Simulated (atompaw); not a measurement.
# A PAW (atompaw) potential for iodine, from input to tests

Aim: build the potential from the settings below, then test how well it stands in for the atom: scattering, ghost states and the plane-wave cutoff that it needs.

The numbers are computed with atompaw 4.2.0.5 (PBE, scalar-relativistic, spin-unpolarised reference atom).

**1. Starting point**

The settings as typed:

```
element                 : iodine (I, Z = 53)
type                    : PAW
frozen core             : [Kr]
valence charge          : 17
reference configuration : 4d10 5s2 5p5
partial waves           : 5s (bound): rc 2.00 bohr; 5s channel at 2.05 Ry: rc 2.00 bohr; 5p (bound): rc 2.00 bohr; 5p channel at 1.5 Ry: rc 1.85 bohr; 4d (bound): rc 2.00 bohr; 4d channel at -2.8 Ry: rc 2.00 bohr
local potential         : bessel scheme, radius 1.65 bohr
core correction         : smooth core density matched at 1.16 bohr
augmentation charge     : sinc compensation charge, radius 1.55 bohr; PAW radius 2.00 bohr; waves and projectors: custom rrkj gramschmidtortho
```

The outer shells as boxes (Hund's rule for the drawing; the calculation is spin-unpolarised):

```
[Kr] core
4d [↑↓][↑↓][↑↓][↑↓][↑↓]
5s [↑↓]
5p [↑↓][↑↓][↑ ]
```

The nodes and maxima of the atom's own shells, from an earlier all-electron run, set the scale for the radii.

All-electron outer shells of the reference configuration (PBE, scalar-relativistic, ld1.x):

| shell | level (eV) | outermost node (bohr) | outermost maximum (bohr) |
| --- | --- | --- | --- |
| 4s | -180.60 | 0.37 | 0.68 |
| 4p | -127.57 | 0.37 | 0.72 |
| 4d | -50.28 | 0.35 | 0.78 |
| 5s | -17.41 | 0.88 | 1.70 |
| 5p | -7.09 | 0.96 | 2.02 |

**2. The generation run**

Input file I.input:

```
I 53
GGA-PBE scalarrelativistic loggrid 1500 logderivrange -6 5 276
5 5 4 0 0 0
5 1 5
0 0 0
c
c
c
c
v
c
c
c
v
c
v
2
2.00 1.55 1.65 1.16
y
2.05
n
y
1.5
n
y
-2.8
n
custom rrkj gramschmidtortho sinc
bessel
2.00
2.00
2.00
1.85
2.00
2.00
PWSCFOUT
UPFDX 0.0125d0 UPFXMIN -7.d0 UPFZMESH 53.d0
END
```

On the command line:

```bash
$ atompaw < I.input > I.log
```

Output in the file I (summary file):

```text
 Completed calculations for I (AE)

 Exchange-correlation type: GGA, Perdew-Burke-Ernzerhof

 Radial integration grid is logarithmic 
 r0 =   1.6479931E-04 h =   8.7343635E-03   n =      1500 rmax =   8.0000000E+01

 Scalar relativistic calculation

 AEatom converged in  30 iterations
   nz     =  53.00
   delta  =       6.197739868022E-16

 All Electron Orbital energies:         
  n  l      occupancy      energy
  1  0      2.0000000E+00 -2.4243583E+03
  2  0      2.0000000E+00 -3.7456922E+02
  3  0      2.0000000E+00 -7.5599779E+01
  4  0      2.0000000E+00 -1.3273472E+01
  5  0      2.0000000E+00 -1.2794262E+00
  2  1      6.0000000E+00 -3.3617964E+02
  3  1      6.0000000E+00 -6.3161017E+01
  4  1      6.0000000E+00 -9.3761699E+00
  5  1      5.0000000E+00 -5.2080791E-01
  3  2      1.0000000E+01 -4.4537716E+01
  4  2      1.0000000E+01 -3.6954194E+00

 Total energy
   Total                    :   -14232.79386197086205

 ---
 Completed calculations for I (SC)

 Exchange-correlation type: GGA, Perdew-Burke-Ernzerhof

 Radial integration grid is logarithmic 
 r0 =   1.6479931E-04 h =   8.7343635E-03   n =      1500 rmax =   8.0000000E+01

 Scalar relativistic calculation

 SCatom converged in   2 iterations
   nz     =  53.00
   delta  =       7.380621807538E-17

 Valence Electron Orbital energies:         
  n  l      occupancy      energy
   5  0      2.0000000E+00 -1.2794262E+00
   5  1      5.0000000E+00 -5.2080791E-01
   4  2      1.0000000E+01 -3.6954194E+00

 Total energy
   Total                    :   -14232.79386196839005
   Valence                  :     -551.21206676033148

 PAW parameters: 
       lmax =            2
         rc =    2.0058043628376754     
        irc =         1078
   rc_shape =    1.5569440132016616     
    rc_vloc =    1.6551170906778561     
    rc_core =    1.1670224364609207     
   Vloc: truncated form - Vps(r)=A.sin(qr)/r for r<rc
   Projector type: RRKJ pseudization + Gram-Schmidt ortho.
   Sinc^2 compensation charge shape zeroed at   1.5569E+00

 Number of basis functions     6
 No.   n  nodes  l      Energy         Cp coeff         Occ
  1    5    4    0   -0.1279426E+01  0.1000000E+01  0.2000000E+01
  2  999    5    0    0.2050000E+01  0.4857277E-01  0.0000000E+00
  3    5    3    1   -0.5208079E+00  0.1000000E+01  0.5000000E+01
  4  999    4    1    0.1500000E+01  0.3597365E-01  0.0000000E+00
  5    4    1    2   -0.3695419E+01  0.1000000E+01  0.1000000E+02
  6  999    2    2   -0.2800000E+01  0.4690419E+00  0.0000000E+00

 Eigenvalues of overlap operator (in the basis of projectors):
    1        6.75729033E-03
    2        3.91652229E-02
    3        7.18979681E-01
    4        9.44792891E-01
    5        5.18386592E+00
    6        1.66114747E+01

 Orbital leakage outside PAW augmentation regions
   orb  is_core?  %out_of_sphere
   1 0    T           0.00
   2 0    T          -0.00
   3 0    T           0.00
   4 0    T           0.02
   5 0    F          42.83
   2 1    T           0.00
   3 1    T           0.00
   4 1    T           0.10
   5 1    F          66.17
   3 2    T           0.00
   4 2    F           1.16

 Summary of PAW energies
   Total valence energy     :   -551.20960723510052
   Smooth energy            :     55.01853009625773
   One center               :   -606.22813733135831
   Smooth kinetic           :     21.91033615607346
   Vloc energy              :     10.11577383280591
   Smooth exch-corr         :    -20.15936960199924
   One-center xc            :   -341.85824683747228
```

Run time: 9.8 s. Hardware: 1 thread, shared host.

Partial waves on a coarse radial grid (AE all-electron, PS pseudo):

```csv
r (bohr),4d AE,4d PS
0.077,-0.2541,0.0005
0.154,-0.5919,0.0039
0.231,-0.5534,0.0127
0.308,-0.2371,0.0290
0.385,0.1672,0.0541
0.462,0.5379,0.0884
0.538,0.8195,0.1307
0.615,1.0090,0.1806
0.692,1.1116,0.2353
0.769,1.1452,0.2922
0.846,1.1292,0.3478
0.923,1.0798,0.3991
1.000,1.0100,0.4430
1.077,0.9295,0.4770
1.154,0.8448,0.4993
1.231,0.7605,0.5090
1.308,0.6795,0.5060
1.385,0.6036,0.4912
1.462,0.5338,0.4663
1.538,0.4710,0.4340
1.615,0.4137,0.3960
1.692,0.3624,0.3555
1.769,0.3168,0.3148
1.846,0.2764,0.2761
1.923,0.2408,0.2408
2.000,0.2095,0.2095
```

**3. Scattering by logarithmic derivatives**

Taken from the files of the generation run. The phase is arctan(r·u′/u) with u = r·R, unwrapped, with energies in Ry. A pole is an energy at which the radial function vanishes at the test radius. The pseudo phase is shifted by a multiple of π to meet the all-electron one at the reference energy. Levels narrower than the energy grid can be missing from the poles. The last column is the largest difference on the grid between −1 and +1 Ry.

```tsv
channel	radius (bohr)	reference (Ry)	poles AE	poles PS	window around the reference with phases within 0.05 rad (Ry)	largest difference near zero (rad)
s	2.01	-1.28	1.82	1.82	the whole range	0.000
p	2.01	-0.52	3.76	3.75	the whole range	0.000
d	2.01	-3.70	-3.53	-3.53	below 1.2	0.034
```

Phases (rad) along the scan:

```csv
E (Ry),d AE,d PS,s AE,s PS
-6.00,1.344,1.344,1.307,1.306
-5.52,1.327,1.327,1.287,1.286
-5.04,1.302,1.301,1.261,1.261
-4.56,1.253,1.252,1.229,1.228
-4.08,1.058,1.058,1.185,1.184
-3.60,-1.500,-1.500,1.122,1.121
-3.12,-1.723,-1.723,1.024,1.024
-2.64,-1.782,-1.782,0.856,0.856
-2.16,-1.820,-1.820,0.526,0.525
-1.68,-1.856,-1.856,-0.105,-0.105
-1.20,-1.894,-1.895,-0.763,-0.763
-0.72,-1.941,-1.943,-1.119,-1.119
-0.24,-2.003,-2.007,-1.300,-1.300
0.24,-2.090,-2.099,-1.405,-1.405
0.72,-2.224,-2.246,-1.473,-1.473
1.20,-2.451,-2.504,-1.522,-1.522
1.68,-2.853,-2.974,-1.561,-1.561
2.16,-3.432,-3.595,-1.593,-1.593
2.64,-3.918,-4.042,-1.621,-1.621
3.12,-4.202,-4.287,-1.646,-1.646
3.60,-4.366,-4.427,-1.671,-1.672
4.08,-4.468,-4.516,-1.697,-1.698
4.56,-4.537,-4.577,-1.724,-1.726
```

**4. Cutoff and ghost test in a Bessel basis**

This step uses the generator's waves and projectors in a separate script. Basis: spherical Bessel functions vanishing at 20 bohr, q² up to the cutoff; potential fixed at the reference.

All-electron valence levels (Ry): 5s -1.2794, 5p -0.5208, 4d -3.6954. The lowest levels of each channel (Ry) by cutoff; the last column sums, over occupied levels, occupation times the distance from the level at 400 Ry. A positive value at high cutoff is not a bound level.

```csv
cutoff (Ry),s #1,p #1,d #1,f #1,Σ f·Δε (mRy)
8,-1.2789,-0.5205,-3.3030,0.1150,3927.4
10,-1.2791,-0.5206,-3.4903,0.1150,2053.7
15,-1.2792,-0.5207,-3.6462,0.1150,493.7
18,-1.2794,-0.5207,-3.6810,0.1150,145.1
25,-1.2794,-0.5208,-3.6934,0.1150,20.8
30,-1.2794,-0.5208,-3.6949,0.1150,5.1
40,-1.2795,-0.5209,-3.6952,0.1150,2.2
45,-1.2795,-0.5209,-3.6953,0.1150,1.0
50,-1.2795,-0.5209,-3.6954,0.1150,0.7
55,-1.2795,-0.5209,-3.6954,0.1150,0.7
60,-1.2795,-0.5209,-3.6954,0.1150,0.5
400,-1.2795,-0.5209,-3.6954,0.1150,0.0
```

The sum stays within 10 mRy from 30 Ry and within 1 mRy from 50 Ry. The sum leaves out empty levels, which can need more. Ghost test: no level below the all-electron spectrum of its channel (s, p, d, f tested).

**5. What came out**

| quantity | value |
| --- | --- |
| cutoffs for 10 and 1 mRy, occupied levels | 30 Ry and 50 Ry |
| bound ghosts | none found |
| largest phase difference near zero energy, channels read | 0.034 rad |
| lowest eigenvalue of the overlap (Bessel basis) | 0.045 (d) |
| share of valence orbitals outside the PAW sphere | 5s 43 %, 5p 66 %, 4d 1 % |
| UPF file | written |

What this shows: It counts as soft on the atom at that tolerance, with 30 Ry needed at the looser tolerance. The slowest occupied level is 4d: taken alone it needs 30 Ry to come within 1 mRy, against 8 Ry for 5s. It is free of bound ghosts as far as tested. Near zero energy the largest phase difference among the channels read is 0.03 rad, in the d channel. These are tests on the free atom; a crystal test is still owed.
